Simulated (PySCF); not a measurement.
# From one method to the next for SbC⁻, part 2 of 3

PySCF 2.14.0; each run moves one setting of the base script, with the edits that it forces. Earlier steps stand in the parts before.

## Step 4: CASCI

Variant 2 changes step after the SCF: mp2 → casci; active space: none → 4 electrons in 5 orbitals.

input.py reads:

```python
from pyscf import gto, scf, mcscf

mol = gto.M(
    atom='Sb 0 0 0; C 0 0 1.957',
    basis='ano-rcc-vdzp',
    charge=-1,
    spin=0,
    symmetry=True,
    verbose=4,
)
mf = scf.RHF(mol)
mf = mf.sfx2c1e()
mf.kernel()
mc = mcscf.CASCI(mf, 5, 4)
mc.kernel()
mc.analyze()
mf.dip_moment()
print('orbital energies (hartree):', mf.mo_energy[..., max(0, mol.nelec[1]-3):mol.nelec[0]+3].round(4))
```

Command:

```
OMP_NUM_THREADS=1 python input.py
```

Log:

```text
[... 54 set-up lines left out, the same as in an earlier log ...]
init E= -6515.49326913717
HOMO (A1) = -0.188072669453759  LUMO (E1y) = -0.0138213451875799  gap/eV = 4.74162
cycle= 1 E= -6515.66177884792  delta_E= -0.169  |g|= 0.182  |ddm|= 2.26
HOMO (E1y) = -0.0714916818282458  LUMO (E1y) = 0.275619881160282  gap/eV = 9.44539
cycle= 2 E= -6515.67427042021  delta_E= -0.0125  |g|= 0.138  |ddm|= 0.543
HOMO (E1y) = -0.0759098318264178  LUMO (E1y) = 0.28128126634513  gap/eV = 9.71966
cycle= 3 E= -6515.67956766721  delta_E= -0.0053  |g|= 0.0673  |ddm|= 0.211
HOMO (E1y) = -0.0854711649049658  LUMO (E1y) = 0.270576341432788  gap/eV = 9.68855
cycle= 4 E= -6515.68139771664  delta_E= -0.00183  |g|= 0.0241  |ddm|= 0.138
HOMO (E1y) = -0.0843858066764938  LUMO (E1y) = 0.272654341320475  gap/eV = 9.71556
cycle= 5 E= -6515.68188540275  delta_E= -0.000488  |g|= 0.0121  |ddm|= 0.0843
HOMO (E1y) = -0.083203303033478  LUMO (E1y) = 0.273809669378514  gap/eV = 9.71482
cycle= 6 E= -6515.68204502284  delta_E= -0.00016  |g|= 0.00489  |ddm|= 0.0651
HOMO (E1y) = -0.0834516820999491  LUMO (E1y) = 0.273361856880965  gap/eV = 9.70939
cycle= 7 E= -6515.68207057451  delta_E= -2.56e-05  |g|= 0.00127  |ddm|= 0.0286
HOMO (E1y) = -0.0833781239145313  LUMO (E1y) = 0.273472194852658  gap/eV = 9.71039
cycle= 8 E= -6515.68207280337  delta_E= -2.23e-06  |g|= 0.00034  |ddm|= 0.00933
HOMO (E1y) = -0.0833912035026456  LUMO (E1y) = 0.273427983092071  gap/eV = 9.70954
cycle= 9 E= -6515.68207286497  delta_E= -6.16e-08  |g|= 2.46e-05  |ddm|= 0.00119
HOMO (E1y) = -0.0833955262971164  LUMO (E1y) = 0.273425302556487  gap/eV = 9.70959
cycle= 10 E= -6515.68207286528  delta_E= -3.18e-10  |g|= 3.82e-06  |ddm|= 5.36e-05
HOMO (E1y) = -0.083394774569022  LUMO (E1y) = 0.273425558888315  gap/eV = 9.70958
Extra cycle  E= -6515.68207286528  delta_E= 1.82e-12  |g|= 1.98e-06  |ddm|= 8.47e-06
converged SCF energy = -6515.68207286528
Symmetries of active orbitals: E1x E1y E1x E1y A1
Active space CI wfn symmetry = A1

******** <class 'pyscf.mcscf.casci_symm.SymAdaptedCASCI'> ********
CAS (2e+2e, 5o), ncore = 27, nvir = 25
natorb = False
canonicalization = True
sorting_mo_energy = False
******** <class 'pyscf.fci.direct_spin1_symm.FCISolver'> ********
max. cycles = 200
conv_tol = 1e-08
davidson only = False
linear dependence = 1e-12
level shift = 0.001
max iter space = 12
nroots = 1
pspace_size = 400
spin = None
Input CI wfn symmetry = A1
Density matrix diagonal elements [1.89243177e+00 1.89243177e+00 1.06690373e-01 1.06690373e-01
 1.75570762e-03]
CASCI converged
CASCI E = -6515.73832068109  E(CI) = -2.09258089358264  S^2 = 0.0000000
Natural occ [1.89265776e+00 1.89265776e+00 1.06464382e-01 1.06464382e-01
 1.75570762e-03]
Natural orbital (expansion on meta-Lowdin AOs) in CAS space
               #1        #2        #3        #4        #5
0 Sb 1s         -0.00000  -0.00000   0.00000  -0.00000   0.00000
0 Sb 2s         -0.00000   0.00000  -0.00000   0.00000   0.00000
0 Sb 3s         -0.00000   0.00000  -0.00000   0.00000  -0.00001
0 Sb 4s         -0.00000   0.00000  -0.00000   0.00000   0.00011
0 Sb 5s          0.00000   0.00000  -0.00000  -0.00000   0.26079
0 Sb 6s          0.00000  -0.00000  -0.00000   0.00000   0.00957
0 Sb 2px         0.00000   0.00000   0.00000   0.00000  -0.00000
0 Sb 2py         0.00000   0.00000   0.00000   0.00000   0.00000
0 Sb 2pz         0.00000   0.00000   0.00000  -0.00000  -0.00000
0 Sb 3px        -0.00001  -0.00000   0.00000  -0.00000  -0.00000
0 Sb 3py         0.00000  -0.00001   0.00000   0.00000   0.00000
0 Sb 3pz         0.00000   0.00000  -0.00000   0.00000   0.00000
0 Sb 4px        -0.00000  -0.00000  -0.00005  -0.00000  -0.00000
0 Sb 4py        -0.00000  -0.00000  -0.00000  -0.00005   0.00000
0 Sb 4pz        -0.00000   0.00000  -0.00000  -0.00000   0.00047
0 Sb 5px         0.81698   0.00000  -0.55255   0.00000  -0.00000
0 Sb 5py        -0.00000   0.81698   0.00000  -0.55255  -0.00000
0 Sb 5pz        -0.00000  -0.00000   0.00000   0.00000   0.58581
0 Sb 6px         0.05631   0.00000  -0.17765  -0.00000   0.00000
0 Sb 6py        -0.00000   0.05631  -0.00000  -0.17765   0.00000
0 Sb 6pz        -0.00000   0.00000  -0.00000  -0.00000   0.57137
0 Sb 3dxy        0.00000   0.00000   0.00000   0.00000   0.00000
0 Sb 3dyz        0.00000   0.00000   0.00000   0.00001  -0.00000
0 Sb 3dz^2      -0.00000   0.00000   0.00000   0.00000  -0.00001
0 Sb 3dxz        0.00000   0.00000   0.00001   0.00000  -0.00000
0 Sb 3dx2-y2    -0.00000   0.00000  -0.00000  -0.00000  -0.00000
0 Sb 4dxy        0.00000  -0.00000   0.00000  -0.00000  -0.00000
0 Sb 4dyz        0.00000  -0.00426   0.00000  -0.00938   0.00000
0 Sb 4dz^2       0.00000  -0.00000   0.00000  -0.00000   0.01366
0 Sb 4dxz       -0.00426   0.00000  -0.00938   0.00000  -0.00000
0 Sb 4dx2-y2     0.00000  -0.00000   0.00000   0.00000  -0.00000
0 Sb 5dxy        0.00000   0.00000   0.00000  -0.00000  -0.00000
0 Sb 5dyz       -0.00000   0.04743   0.00000   0.12725  -0.00000
0 Sb 5dz^2       0.00000  -0.00000  -0.00000   0.00000  -0.13321
0 Sb 5dxz        0.04743   0.00000   0.12725   0.00000  -0.00000
0 Sb 5dx2-y2    -0.00000   0.00000  -0.00000   0.00000   0.00000
0 Sb 4f-3        0.00000  -0.00000  -0.00000   0.00000   0.00000
0 Sb 4f-2        0.00000   0.00000   0.00000   0.00000  -0.00000
0 Sb 4f-1       -0.00000   0.00939   0.00000   0.01567  -0.00000
0 Sb 4f+0        0.00000  -0.00000  -0.00000  -0.00000  -0.01798
0 Sb 4f+1        0.00939  -0.00000   0.01567   0.00000  -0.00000
0 Sb 4f+2       -0.00000   0.00000  -0.00000   0.00000   0.00000
0 Sb 4f+3        0.00000   0.00000  -0.00000  -0.00000  -0.00000
1 C 1s           0.00000  -0.00000  -0.00000  -0.00000   0.00072
1 C 2s           0.00000   0.00000   0.00000   0.00000  -0.28618
1 C 3s          -0.00000   0.00000   0.00000  -0.00000  -0.03025
1 C 2px          0.56704  -0.00000   0.77797  -0.00000   0.00000
1 C 2py          0.00000   0.56704  -0.00000   0.77797   0.00000
1 C 2pz          0.00000  -0.00000   0.00000  -0.00000   0.35825
1 C 3px          0.06524  -0.00000   0.20170  -0.00000   0.00000
1 C 3py          0.00000   0.06524   0.00000   0.20170   0.00000
1 C 3pz          0.00000  -0.00000  -0.00000   0.00000   0.17134
1 C 3dxy        -0.00000   0.00000  -0.00000  -0.00000   0.00000
1 C 3dyz        -0.00000  -0.03494   0.00000  -0.02588  -0.00000
1 C 3dz^2       -0.00000   0.00000   0.00000  -0.00000  -0.05902
1 C 3dxz        -0.03494   0.00000  -0.02588   0.00000  -0.00000
1 C 3dx2-y2     -0.00000   0.00000  -0.00000   0.00000  -0.00000
<mo_coeff-mcscf|mo_coeff-hf>  1      1        1.00000000
<mo_coeff-mcscf|mo_coeff-hf>  2      2        1.00000000
<mo_coeff-mcscf|mo_coeff-hf>  3      3        1.00000000
<mo_coeff-mcscf|mo_coeff-hf>  4      4        1.00000000
<mo_coeff-mcscf|mo_coeff-hf>  5      5        1.00000000
<mo_coeff-mcscf|mo_coeff-hf>  6      6        1.00000000
<mo_coeff-mcscf|mo_coeff-hf>  7      7        1.00000000
<mo_coeff-mcscf|mo_coeff-hf>  8      8        1.00000000
<mo_coeff-mcscf|mo_coeff-hf>  9      9        1.00000000
<mo_coeff-mcscf|mo_coeff-hf>  10     10       1.00000000
<mo_coeff-mcscf|mo_coeff-hf>  11     11       1.00000000
<mo_coeff-mcscf|mo_coeff-hf>  12     12       1.00000000
<mo_coeff-mcscf|mo_coeff-hf>  13     13       1.00000000
<mo_coeff-mcscf|mo_coeff-hf>  14     14       1.00000000
<mo_coeff-mcscf|mo_coeff-hf>  15     15       0.99999999
<mo_coeff-mcscf|mo_coeff-hf>  16     16       0.99999998
<mo_coeff-mcscf|mo_coeff-hf>  17     17       1.00000000
<mo_coeff-mcscf|mo_coeff-hf>  18     18       1.00000000
<mo_coeff-mcscf|mo_coeff-hf>  19     19       0.99999996
<mo_coeff-mcscf|mo_coeff-hf>  20     20       0.99999445
<mo_coeff-mcscf|mo_coeff-hf>  21     21       1.00000000
<mo_coeff-mcscf|mo_coeff-hf>  22     22       1.00000000
<mo_coeff-mcscf|mo_coeff-hf>  23     23       1.00000000
<mo_coeff-mcscf|mo_coeff-hf>  24     24       1.00000000
<mo_coeff-mcscf|mo_coeff-hf>  25     25       0.99927131
<mo_coeff-mcscf|mo_coeff-hf>  26     26       0.99747551
<mo_coeff-mcscf|mo_coeff-hf>  27     27       0.99818441
<mo_coeff-mcscf|mo_coeff-hf>  28     28       1.00000000
<mo_coeff-mcscf|mo_coeff-hf>  29     29       1.00000000
<mo_coeff-mcscf|mo_coeff-hf>  30     30       1.00000000
<mo_coeff-mcscf|mo_coeff-hf>  31     31       1.00000000
<mo_coeff-mcscf|mo_coeff-hf>  32     32       1.00000000
<mo_coeff-mcscf|mo_coeff-hf>  33     33       0.99996779
<mo_coeff-mcscf|mo_coeff-hf>  34     34       0.99996779
<mo_coeff-mcscf|mo_coeff-hf>  35     35       0.99971948
<mo_coeff-mcscf|mo_coeff-hf>  36     36       0.99825317
<mo_coeff-mcscf|mo_coeff-hf>  37     37       0.99839017
<mo_coeff-mcscf|mo_coeff-hf>  38     38       0.99993542
<mo_coeff-mcscf|mo_coeff-hf>  39     39       0.99993542
<mo_coeff-mcscf|mo_coeff-hf>  40     40       0.99590564
<mo_coeff-mcscf|mo_coeff-hf>  41     41       0.99590564
<mo_coeff-mcscf|mo_coeff-hf>  42     42       0.99591044
<mo_coeff-mcscf|mo_coeff-hf>  43     43       0.99591044
<mo_coeff-mcscf|mo_coeff-hf>  44     44       0.99972353
<mo_coeff-mcscf|mo_coeff-hf>  45     45       0.99993061
<mo_coeff-mcscf|mo_coeff-hf>  46     46       0.99993061
<mo_coeff-mcscf|mo_coeff-hf>  47     47       0.99980728
<mo_coeff-mcscf|mo_coeff-hf>  48     48       0.99981648
<mo_coeff-mcscf|mo_coeff-hf>  49     49       0.99981648
<mo_coeff-mcscf|mo_coeff-hf>  50     50       0.99977188
<mo_coeff-mcscf|mo_coeff-hf>  51     51       1.00000000
<mo_coeff-mcscf|mo_coeff-hf>  52     52       1.00000000
<mo_coeff-mcscf|mo_coeff-hf>  53     53       0.99999514
<mo_coeff-mcscf|mo_coeff-hf>  54     54       0.99999514
<mo_coeff-mcscf|mo_coeff-hf>  55     55       0.99991559
<mo_coeff-mcscf|mo_coeff-hf>  56     56       0.99991559
<mo_coeff-mcscf|mo_coeff-hf>  57     57       0.99982511
** Largest CI components **
  [alpha occ-orbitals] [beta occ-orbitals]            CI coefficient
  [0 1]                [0 1]                          -0.946024735384
  [1 2]                [1 2]                           0.176579582167
  [1 2]                [0 3]                          -0.106925921693
  [0 3]                [1 2]                          -0.106925921693
  [0 3]                [0 3]                           0.176579582111
 ** Mulliken pop on meta-lowdin orthogonal AOs  **
 ** Mulliken pop  **
pop of  0 Sb 1s           2.00000
pop of  0 Sb 2s           2.00000
pop of  0 Sb 3s           2.00000
pop of  0 Sb 4s           2.00000
pop of  0 Sb 5s           1.78104
pop of  0 Sb 6s           0.01052
pop of  0 Sb 2px          2.00000
pop of  0 Sb 2py          2.00000
pop of  0 Sb 2pz          2.00000
pop of  0 Sb 3px          2.00000
pop of  0 Sb 3py          2.00000
pop of  0 Sb 3pz          2.00000
pop of  0 Sb 4px          2.00000
pop of  0 Sb 4py          2.00000
pop of  0 Sb 4pz          2.00000
pop of  0 Sb 5px          1.29579
pop of  0 Sb 5py          1.29579
pop of  0 Sb 5pz          0.99263
pop of  0 Sb 6px          0.00936
pop of  0 Sb 6py          0.00936
pop of  0 Sb 6pz          0.00943
pop of  0 Sb 3dxy         2.00000
pop of  0 Sb 3dyz         2.00000
pop of  0 Sb 3dz^2        2.00000
pop of  0 Sb 3dxz         2.00000
pop of  0 Sb 3dx2-y2      2.00000
pop of  0 Sb 4dxy         1.99999
pop of  0 Sb 4dyz         1.99978
pop of  0 Sb 4dz^2        1.99921
pop of  0 Sb 4dxz         1.99978
pop of  0 Sb 4dx2-y2      1.99999
pop of  0 Sb 5dxy         0.00000
pop of  0 Sb 5dyz         0.00599
pop of  0 Sb 5dz^2        0.00328
pop of  0 Sb 5dxz         0.00599
pop of  0 Sb 5dx2-y2      0.00000
pop of  0 Sb 4f-3         0.00000
pop of  0 Sb 4f-2         0.00000
pop of  0 Sb 4f-1         0.00019
pop of  0 Sb 4f+0         0.00044
pop of  0 Sb 4f+1         0.00019
pop of  0 Sb 4f+2         0.00000
pop of  0 Sb 4f+3         0.00000
pop of  1 C 1s            2.00000
pop of  1 C 2s            1.71914
pop of  1 C 3s            0.01730
pop of  1 C 2px           0.67320
pop of  1 C 2py           0.67320
pop of  1 C 2pz           1.45470
pop of  1 C 3px           0.01239
pop of  1 C 3py           0.01239
pop of  1 C 3pz           0.00646
pop of  1 C 3dxy          0.00000
pop of  1 C 3dyz          0.00242
pop of  1 C 3dz^2         0.00761
pop of  1 C 3dxz          0.00242
pop of  1 C 3dx2-y2       0.00000
 ** Mulliken atomic charges  **
charge of    0Sb =     -0.41877
charge of    1C =     -0.58123
Mulliken spin population analysis on meta-Lowdin AOs:
 ** Mulliken pop on meta-lowdin orthogonal AOs  **
 ** Mulliken pop  **
pop of  0 Sb 1s          -0.00000
pop of  0 Sb 2s          -0.00000
pop of  0 Sb 3s          -0.00000
pop of  0 Sb 4s          -0.00000
pop of  0 Sb 5s           0.00000
pop of  0 Sb 6s           0.00000
pop of  0 Sb 2px         -0.00000
pop of  0 Sb 2py         -0.00000
pop of  0 Sb 2pz         -0.00000
pop of  0 Sb 3px         -0.00000
pop of  0 Sb 3py         -0.00000
pop of  0 Sb 3pz         -0.00000
pop of  0 Sb 4px         -0.00000
pop of  0 Sb 4py         -0.00000
pop of  0 Sb 4pz         -0.00000
pop of  0 Sb 5px          0.00000
pop of  0 Sb 5py         -0.00000
pop of  0 Sb 5pz          0.00000
pop of  0 Sb 6px         -0.00000
pop of  0 Sb 6py         -0.00000
pop of  0 Sb 6pz          0.00000
pop of  0 Sb 3dxy        -0.00000
pop of  0 Sb 3dyz        -0.00000
pop of  0 Sb 3dz^2       -0.00000
pop of  0 Sb 3dxz        -0.00000
pop of  0 Sb 3dx2-y2     -0.00000
pop of  0 Sb 4dxy        -0.00000
pop of  0 Sb 4dyz        -0.00000
pop of  0 Sb 4dz^2       -0.00000
pop of  0 Sb 4dxz        -0.00000
pop of  0 Sb 4dx2-y2     -0.00000
pop of  0 Sb 5dxy         0.00000
pop of  0 Sb 5dyz         0.00000
pop of  0 Sb 5dz^2        0.00000
pop of  0 Sb 5dxz         0.00000
pop of  0 Sb 5dx2-y2      0.00000
pop of  0 Sb 4f-3        -0.00000
pop of  0 Sb 4f-2         0.00000
pop of  0 Sb 4f-1         0.00000
pop of  0 Sb 4f+0         0.00000
pop of  0 Sb 4f+1         0.00000
pop of  0 Sb 4f+2         0.00000
pop of  0 Sb 4f+3         0.00000
pop of  1 C 1s           -0.00000
pop of  1 C 2s            0.00000
pop of  1 C 3s            0.00000
pop of  1 C 2px           0.00000
pop of  1 C 2py           0.00000
pop of  1 C 2pz           0.00000
pop of  1 C 3px           0.00000
pop of  1 C 3py           0.00000
pop of  1 C 3pz           0.00000
pop of  1 C 3dxy          0.00000
pop of  1 C 3dyz          0.00000
pop of  1 C 3dz^2         0.00000
pop of  1 C 3dxz          0.00000
pop of  1 C 3dx2-y2       0.00000
 ** Mulliken atomic charges  **
charge of    0Sb =     51.00000
charge of    1C =      6.00000
spop of 0 Sb 1s        -0.00000
spop of 0 Sb 2s        -0.00000
spop of 0 Sb 3s        -0.00000
spop of 0 Sb 4s        -0.00000
spop of 0 Sb 5s         0.00000
spop of 0 Sb 6s         0.00000
spop of 0 Sb 2px       -0.00000
spop of 0 Sb 2py       -0.00000
spop of 0 Sb 2pz       -0.00000
spop of 0 Sb 3px       -0.00000
spop of 0 Sb 3py       -0.00000
spop of 0 Sb 3pz       -0.00000
spop of 0 Sb 4px       -0.00000
spop of 0 Sb 4py       -0.00000
spop of 0 Sb 4pz       -0.00000
spop of 0 Sb 5px        0.00000
spop of 0 Sb 5py       -0.00000
spop of 0 Sb 5pz        0.00000
spop of 0 Sb 6px       -0.00000
spop of 0 Sb 6py       -0.00000
spop of 0 Sb 6pz        0.00000
spop of 0 Sb 3dxy      -0.00000
spop of 0 Sb 3dyz      -0.00000
spop of 0 Sb 3dz^2     -0.00000
spop of 0 Sb 3dxz      -0.00000
spop of 0 Sb 3dx2-y2   -0.00000
spop of 0 Sb 4dxy      -0.00000
spop of 0 Sb 4dyz      -0.00000
spop of 0 Sb 4dz^2     -0.00000
spop of 0 Sb 4dxz      -0.00000
spop of 0 Sb 4dx2-y2   -0.00000
spop of 0 Sb 5dxy       0.00000
spop of 0 Sb 5dyz       0.00000
spop of 0 Sb 5dz^2      0.00000
spop of 0 Sb 5dxz       0.00000
spop of 0 Sb 5dx2-y2    0.00000
spop of 0 Sb 4f-3      -0.00000
spop of 0 Sb 4f-2       0.00000
spop of 0 Sb 4f-1       0.00000
spop of 0 Sb 4f+0       0.00000
spop of 0 Sb 4f+1       0.00000
spop of 0 Sb 4f+2       0.00000
spop of 0 Sb 4f+3       0.00000
spop of 1 C 1s         -0.00000
spop of 1 C 2s          0.00000
spop of 1 C 3s          0.00000
spop of 1 C 2px         0.00000
spop of 1 C 2py         0.00000
spop of 1 C 2pz         0.00000
spop of 1 C 3px         0.00000
spop of 1 C 3py         0.00000
spop of 1 C 3pz         0.00000
spop of 1 C 3dxy        0.00000
spop of 1 C 3dyz        0.00000
spop of 1 C 3dz^2       0.00000
spop of 1 C 3dxz        0.00000
spop of 1 C 3dx2-y2     0.00000
Mulliken atomic spins:
spin of  0Sb =      0.00000
spin of  1C =      0.00000
Dipole moment(X, Y, Z, Debye): -0.00000,  0.00000, -4.70008
orbital energies (hartree): [-0.1367 -0.0834 -0.0834  0.2734  0.2734  0.3433]
```

Run time: 12 s. Hardware: 1 thread of Arm Neoverse N1, shared host; peak memory 0.15 GiB.

Result: E(SCF) = -6515.682073 Eh (no change), 10 cycles, E(CAS) − E(SCF) = -0.05625 Eh.

Natural occupations of the active orbitals: 1.89, 1.89, 0.11, 0.11, 0.00. 4 lie more than 0.1 from a whole number, so several configurations matter.

(Continued in part 3 of 3.)
